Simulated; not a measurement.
**Cu3Te: single points about a listed cell**

A set of self-consistent runs on Cu3Te under swapped elements, distortions that keep the symmetry, to map its energy surface near the listed cell.

Program: an electronic-structure code. Level of theory: DFT PBE, scalar-relativistic, plane waves, PAW. These are calculated values, not measurements.

**1. The system as given**

The structure is cubic, space group Pm-3m (No. 221). The conventional cell has a = 3.947 Å, b = 3.947 Å, c = 3.947 Å, α = 90.00°, β = 90.00°, γ = 90.00°. Around Cu (site symmetry 4/mmm) lie 8 Cu at 2.79 Å and 4 Te at 2.79 Å. Around Te (site symmetry m-3m) lie 12 Cu at 2.79 Å.

Coordinates:

```cif
data_structure
_symmetry_space_group_name_H-M 'Pm-3m'
_symmetry_Int_Tables_number 221
_cell_length_a 3.9467
_cell_length_b 3.9467
_cell_length_c 3.9467
_cell_angle_alpha 90.000
_cell_angle_beta 90.000
_cell_angle_gamma 90.000
_cell_volume 61.47
loop_
_atom_site_label
_atom_site_type_symbol
_atom_site_symmetry_multiplicity
_atom_site_Wyckoff_symbol
_atom_site_fract_x
_atom_site_fract_y
_atom_site_fract_z
_atom_site_occupancy
Cu1 Cu 3 c 0.00000 0.50000 0.50000 1
Te1 Te 1 a 0.00000 0.00000 0.00000 1
```

The structure comes from the Materials Project (structure only).

**2. A change within the space group**

Against the listed cell: strain xx, yy, zz, yz, xz, xy = +1.3, +1.3, +1.3, +0.0, +0.0, +0.0 %.

input.yaml reads:

```yaml
crystal:
  lattice:
    - [3.9976134064, 0.0, 0.0]
    - [0.0, 3.9976134064, 0.0]
    - [0.0, 0.0, 3.9976134064]
  atoms:
    - { symbol: Cu, position: [0.0, 0.5, 0.5] }
    - { symbol: Cu, position: [0.5, 0.0, 0.5] }
    - { symbol: Cu, position: [0.5, 0.5, 0.0] }
    - { symbol: Te, position: [0.0, 0.0, 0.0] }
basis:
  ecutwfc: 420
kpoints:
  mp_grid: { grid: [10, 10, 10] }
hamiltonian:
  xc: pbe
scf:
  occupations: { method: gaussian, width: 0.1 }
output:
  forces: true
  stress: true
  eigenvalues: true
```

Started as:

```
> dft run input.yaml --threads 1 --pin off --max-ram 1331MiB --backend cpu --events-out ev --progress --plain --runs-dir out
```

The log of the run, shortened:

```text
Warning: RAYON_NUM_THREADS=1 ignored (pool sized by the plan → 1); use --threads N
[...]
Pseudopotentials: kind: paw
Pseudopotential: Cu, paw, valence charge 19, recommended cutoff 420 eV (normal), Cu.paw
Pseudopotential: Te, paw, valence charge 16, recommended cutoff 420 eV (normal), Te.paw
Functional definition: PBE
[...]
Crystal: 4 atoms, lattice volume = 63.886 Å³
Basis set: ecut = 420 eV, 1237 PW (Γ), exchange–correlation on 54×54×54 points (8 copies of the dense FFT grid, shifted against one another)
Bands: 44, of which v1, the nominal top of the filled ones, is band 37 counted from 1 (36 counted from 0)
Symmetry: 48 space group operations
Space group: Pm-3m (ITA 221), of the structure as read, at distance tolerance 4.0e-5 Å
k-points: 56 of 1000
[...]
SCF iter   1: F=—  HF=-26854.812598 eV  |F-HF|=—  |Δ(HF+E_count)|=         —  Δρ=5.51e-3  dr2=1.51e-2  ethr=1.77e-3  ⟨swp⟩=7.0  Hψ=9483  notcnv=0
[...]
SCF iter   8: F=-26854.808033 eV  HF=-26854.808033 eV  |F-HF|=1.96e-8  |Δ(HF+E_count)|=   5.47e-8  Δρ=4.87e-6  dr2=3.00e-8  ethr=1.37e-10  ⟨swp⟩=8.2  Hψ=9993  notcnv=0
[...]
SCF converged after 8 iterations
Free energy (F): -26854.808033 eV
[...]
E sigma→0 (E₀):  -26854.804399 eV
Entropy (-TS):   -0.007268 eV (-1.817 meV/atom)
Fermi energy:    14.937783 eV
[...]
--- Forces (eV/Å), atoms counted from 1 ---
  atom   1  Cu     0.00000000    -0.00000000    -0.00000000
  atom   2  Cu     0.00000000    -0.00000000     0.00000000
  atom   3  Cu     0.00000000    -0.00000000     0.00000000
  atom   4  Te    -0.00000000    -0.00000000     0.00000000
[...]
--- Stress (GPa, compression-positive) ---
       -2.726978       0.000000       0.000000
        0.000000      -2.726978       0.000000
        0.000000       0.000000      -2.726978
  P = ⅓ Tr σ = -2.7270 GPa (-27.270 kbar)
--- Band table (eV; the first three rows and the last of 56) ---
[...]
```

It took 11 s on 1 thread of an Arm CPU, shared host; peak memory 0.4 GiB.

**3. Changed: basis.precision f64, eigensolver.kind davidson**

Edit input.yaml of step 2 so:

```diff
@@ -12,2 +12,3 @@
   ecutwfc: 420
+  precision: f64
 kpoints:
@@ -18,5 +19,6 @@
   occupations: { method: gaussian, width: 0.1 }
+  eigensolver: { kind: davidson }
 output:
   forces: true
+  eigenvalues: true
   stress: true
-  eigenvalues: true
```

Started as:

```
> dft run input.yaml --threads 1 --pin off --max-ram 1331MiB --backend cpu --events-out ev --progress --plain --runs-dir out
```

The log of the run, shortened:

```text
Warning: RAYON_NUM_THREADS=1 ignored (pool sized by the plan → 1); use --threads N
[...]
[... 4 set-up lines as earlier in the session ...]
[...]
Crystal: 4 atoms, lattice volume = 63.886 Å³
Basis set: ecut = 420 eV, 1237 PW (Γ), exchange–correlation on 54×54×54 points (8 copies of the dense FFT grid, shifted against one another)
Bands: 44, of which v1, the nominal top of the filled ones, is band 37 counted from 1 (36 counted from 0)
[... 2 set-up lines as earlier in the session ...]
k-points: 56 of 1000
[...]
SCF iter   1: F=—  HF=-26854.812052 eV  |F-HF|=—  |Δ(HF+E_count)|=         —  Δρ=5.30e-3  dr2=1.42e-2  ethr=1.77e-3  ⟨swp⟩=8.3  Hψ=10491  notcnv=0
[...]
SCF iter   8: F=-26854.808033 eV  HF=-26854.808033 eV  |F-HF|=2.45e-8  |Δ(HF+E_count)|=   1.03e-7  Δρ=7.63e-6  dr2=4.54e-8  ethr=4.44e-10  ⟨swp⟩=3.0  Hψ=5868  notcnv=0  defer=1
[...]
SCF converged after 8 iterations
Free energy (F): -26854.808033 eV
[...]
E sigma→0 (E₀):  -26854.804399 eV
Entropy (-TS):   -0.007269 eV (-1.817 meV/atom)
Fermi energy:    14.937782 eV
[...]
--- Forces (eV/Å), atoms counted from 1 ---
  atom   1  Cu     0.00000000     0.00000000    -0.00000000
  atom   2  Cu     0.00000000    -0.00000000    -0.00000000
  atom   3  Cu     0.00000000    -0.00000000     0.00000000
  atom   4  Te    -0.00000000    -0.00000000    -0.00000000
[...]
--- Stress (GPa, compression-positive) ---
       -2.727045       0.000000      -0.000000
        0.000000      -2.727045       0.000000
        0.000000       0.000000      -2.727045
  P = ⅓ Tr σ = -2.7270 GPa (-27.270 kbar)
--- Band table (eV; the first three rows and the last of 56) ---
[...]
```

It took 16 s on 1 thread of an Arm CPU, shared host; peak memory 0.38 GiB.

| run | ending | energy change | pressure (GPa) | gap (eV) | force (eV/Å) | cycles | time |
| --- | --- | --- | --- | --- | --- | --- | --- |
| step 2 | converged | 0 | -2.7 | 0.00 | 0.00 | 8 | 11 s |
| variant | converged | 0.0 meV/atom | -2.7 | 0.00 | 0.00 | 8 | 16 s |

Energy and cycle count are those of the reference, so the change (arithmetic precision and solver) left the result and the number of cycles as they were. Cost: 16 s against 11 s.

**4. Substitution of an element, cell strained: Cu → Au, first probe**

Against the listed cell: Au takes all sites of Cu, and lengths are scaled by 1.013 as a first guess of the size; strain xx, yy, zz, yz, xz, xy = +3.0, +3.0, +3.0, +0.0, +0.0, +0.0 %.

input.yaml reads:

```yaml
crystal:
  lattice:
    - [4.1187917165, 0.0, 0.0]
    - [0.0, 4.1187917165, 0.0]
    - [0.0, 0.0, 4.1187917165]
  atoms:
    - { symbol: Au, position: [0.0, 0.5, 0.5] }
    - { symbol: Au, position: [0.5, 0.0, 0.5] }
    - { symbol: Au, position: [0.5, 0.5, 0.0] }
    - { symbol: Te, position: [0.0, 0.0, 0.0] }
basis:
  ecutwfc: 420
kpoints:
  mp_grid: { grid: [4, 4, 4] }
hamiltonian:
  xc: pbe
scf:
  occupations: { method: gaussian, width: 0.1 }
output:
  forces: true
  stress: true
  eigenvalues: true
```

Started as:

```
> dft run input.yaml --threads 1 --pin off --max-ram 1331MiB --backend cpu --events-out ev --progress --plain --runs-dir out
```

The log of the run, shortened:

```text
Warning: RAYON_NUM_THREADS=1 ignored (pool sized by the plan → 1); use --threads N
[...]
[... 1 set-up line as earlier in the session ...]
Pseudopotential: Au, paw, valence charge 19, recommended cutoff 420 eV (normal), Au.paw
[... 2 set-up lines as earlier in the session ...]
[...]
Crystal: 4 atoms, lattice volume = 69.873 Å³
Basis set: ecut = 420 eV, 1357 PW (Γ), exchange–correlation on 60×60×60 points (8 copies of the dense FFT grid, shifted against one another)
Bands: 44, of which v1, the nominal top of the filled ones, is band 37 counted from 1 (36 counted from 0)
[... 1 set-up line as earlier in the session ...]
Space group: Pm-3m (ITA 221), of the structure as read, at distance tolerance 4.1e-5 Å
k-points: 10 of 64
[...]
SCF iter   1: F=—  HF=-46426.652518 eV  |F-HF|=—  |Δ(HF+E_count)|=         —  Δρ=2.49e-3  dr2=3.31e-3  ethr=1.77e-3  ⟨swp⟩=7.0  Hψ=1729  notcnv=0  defer=3
[...]
SCF iter   7: F=-46426.652897 eV  HF=-46426.652897 eV  |F-HF|=2.32e-9  |Δ(HF+E_count)|=   4.71e-8  Δρ=2.13e-6  dr2=4.13e-9  ethr=1.37e-10  ⟨swp⟩=6.2  Hψ=1542  notcnv=0
[...]
SCF converged after 7 iterations
Free energy (F): -46426.652897 eV
[...]
E sigma→0 (E₀):  -46426.646908 eV
Entropy (-TS):   -0.011978 eV (-2.994 meV/atom)
Fermi energy:    20.905936 eV
[...]
--- Forces (eV/Å), atoms counted from 1 ---
  atom   1  Au     0.00000000     0.00000000    -0.00000000
  atom   2  Au    -0.00000000    -0.00000000    -0.00000000
  atom   3  Au     0.00000000    -0.00000000     0.00000000
  atom   4  Te    -0.00000000     0.00000000     0.00000000
[...]
--- Stress (GPa, compression-positive) ---
       22.761565      -0.000000      -0.000000
       -0.000000      22.761565       0.000000
        0.000000       0.000000      22.761565
  P = ⅓ Tr σ = 22.7616 GPa (227.616 kbar)
--- Band table (eV; the first three rows and the last of 10) ---
[...]
```

It took 2.1 s on 1 thread of an Arm CPU, shared host; peak memory 0.32 GiB.

**5. Substitution of an element, cell strained: Cu → Au**

Edit input.yaml of step 4 so:

```diff
@@ -13,3 +13,3 @@
 kpoints:
-  mp_grid: { grid: [4, 4, 4] }
+  mp_grid: { grid: [10, 10, 10] }
 hamiltonian:
```

Started as:

```
> dft run input.yaml --threads 1 --pin off --max-ram 1331MiB --backend cpu --events-out ev --progress --plain --runs-dir out
```

The log of the run, shortened:

```text
Warning: RAYON_NUM_THREADS=1 ignored (pool sized by the plan → 1); use --threads N
[...]
[... 4 set-up lines as earlier in the session ...]
[...]
Crystal: 4 atoms, lattice volume = 69.873 Å³
Basis set: ecut = 420 eV, 1357 PW (Γ), exchange–correlation on 60×60×60 points (8 copies of the dense FFT grid, shifted against one another)
Bands: 44, of which v1, the nominal top of the filled ones, is band 37 counted from 1 (36 counted from 0)
[... 2 set-up lines as earlier in the session ...]
k-points: 56 of 1000
[...]
SCF iter   1: F=—  HF=-46426.631595 eV  |F-HF|=—  |Δ(HF+E_count)|=         —  Δρ=2.79e-3  dr2=5.03e-3  ethr=1.77e-3  ⟨swp⟩=7.3  Hψ=9736  notcnv=0  defer=11
[...]
SCF iter   6: F=-46426.631037 eV  HF=-46426.631037 eV  |F-HF|=2.30e-8  |Δ(HF+E_count)|=   8.24e-8  Δρ=6.83e-6  dr2=3.61e-8  ethr=1.37e-10  ⟨swp⟩=7.4  Hψ=11970  notcnv=0
[...]
SCF converged after 6 iterations
Free energy (F): -46426.631037 eV
[...]
E sigma→0 (E₀):  -46426.626834 eV
Entropy (-TS):   -0.008405 eV (-2.101 meV/atom)
Fermi energy:    20.886043 eV
[...]
--- Forces (eV/Å), atoms counted from 1 ---
  atom   1  Au     0.00000000     0.00000000    -0.00000000
  atom   2  Au     0.00000000    -0.00000000    -0.00000000
  atom   3  Au     0.00000000    -0.00000000    -0.00000000
  atom   4  Te    -0.00000000     0.00000000     0.00000000
[...]
--- Stress (GPa, compression-positive) ---
       23.457490      -0.000000       0.000000
       -0.000000      23.457490       0.000000
        0.000000       0.000000      23.457490
  P = ⅓ Tr σ = 23.4575 GPa (234.575 kbar)
--- Band table (eV; the first three rows and the last of 56) ---
[...]
```

Wall time 9.6 s (1 thread of an Arm CPU, shared host); peak memory 0.41 GiB.

**6. Changing settings: hubbard.sites [{species: Au, l: d, u_eff: 2.0}], hubbard.double_counting amf, chi_scale 0.1, ecutwfc left out**

Edit input.yaml of step 5 so:

```diff
@@ -10,4 +10,2 @@
     - { symbol: Te, position: [0.0, 0.0, 0.0] }
-basis:
-  ecutwfc: 420
 kpoints:
@@ -16,7 +14,9 @@
   xc: pbe
+  hubbard: { sites: [{ species: Au, l: d, u_eff: 2.0 }], double_counting: amf }
 scf:
   occupations: { method: gaussian, width: 0.1 }
+  initial_density: { chi_scale: 0.1 }
 output:
   forces: true
+  eigenvalues: true
   stress: true
-  eigenvalues: true
```

Started as:

```
> dft run input.yaml --threads 1 --pin off --max-ram 1331MiB --backend cpu --events-out ev --progress --plain --runs-dir out
```

The log of the run, shortened:

```text
Warning: RAYON_NUM_THREADS=1 ignored (pool sized by the plan → 1); use --threads N
Au: projections on atomic orbitals take those of the free atom [Kr 4d10 4f14] 5s2 5p6 5d10 6s1, of charge +0.00 (hamiltonian.pseudopotentials.projection_atoms); the dataset's partial waves leave at most 9.9e-5 of an orbital's norm unspanned inside its sphere
Te: projections on atomic orbitals take those of the free atom [Kr] 4d10 5s2 5p4, of charge +0.00 (hamiltonian.pseudopotentials.projection_atoms); the dataset's partial waves leave at most 7.8e-6 of an orbital's norm unspanned inside its sphere
[...]
[... 4 set-up lines as earlier in the session ...]
[...]
Crystal: 4 atoms, lattice volume = 69.873 Å³
[...]
SCF iter   8: F=-46426.633433 eV  HF=-46426.633432 eV  |F-HF|=3.01e-8  |Δ(HF+E_count)|=   1.26e-6  Δρ=1.12e-5  dr2=6.19e-8  ethr=1.37e-10  ⟨swp⟩=9.4  Hψ=12690  notcnv=0
[...]
SCF converged after 8 iterations
Free energy (F): -46426.633433 eV
[...]
E sigma→0 (E₀):  -46426.629261 eV
Entropy (-TS):   -0.008343 eV (-2.086 meV/atom)
Fermi energy:    20.888300 eV
[...]
DFT+U double counting: amf (around mean field; hamiltonian.hubbard.double_counting)
--- Forces (eV/Å), atoms counted from 1 ---
  atom   1  Au     0.00000000     0.00000000     0.00000000
  atom   2  Au    -0.00000000    -0.00000000     0.00000000
  atom   3  Au    -0.00000000     0.00000000    -0.00000000
  atom   4  Te    -0.00000000     0.00000000    -0.00000000
[...]
--- Stress (GPa, compression-positive) ---
       23.451151       0.000000       0.000000
        0.000000      23.451151       0.000000
        0.000000       0.000000      23.451151
  P = ⅓ Tr σ = 23.4512 GPa (234.512 kbar)
--- Band table (eV; the first three rows and the last of 56) ---
[...]
Occupation matrices written to <dir>
```

Run time: 15 s. Hardware: 1 thread of an Arm CPU, shared host; peak memory 0.5 GiB.

| run | ending | energy change | pressure (GPa) | gap (eV) | force (eV/Å) | cycles | time |
| --- | --- | --- | --- | --- | --- | --- | --- |
| step 5 | converged | 0 | 23.5 | 0.00 | 0.00 | 6 | 9.6 s |
| variant | converged | -0.6 meV/atom (U changed: no physical gain or loss) | 23.5 | 0.00 | 0.00 | 8 | 15 s |

Changing the Hubbard U and start moves the energy by -0.6 meV/atom. The U term adds an energy of its own, so the shift says nothing about which run is better. Cost: 8 SCF cycles against 6, 15 s against 9.6 s.

**7. All points side by side**

| step | case | energy (meV/atom) | pressure (GPa) | largest force (eV/Å) | gap on the mesh (eV) |
| --- | --- | --- | --- | --- | --- |
| 2 | a change within the space group | +0.0 | -2.7 | 0.00 | 0.00 |
| 5 | substitution of an element, cell strained: Cu → Au | n/a | 23.5 | 0.00 | 0.00 |

Energies are counted from step 2, with the smearing taken to zero. Other atoms or functionals have another zero of energy (n/a). A gap of 0.00 means none on the mesh at this level.

**Reading.** The runs treat Au, Te without spin-orbit coupling.
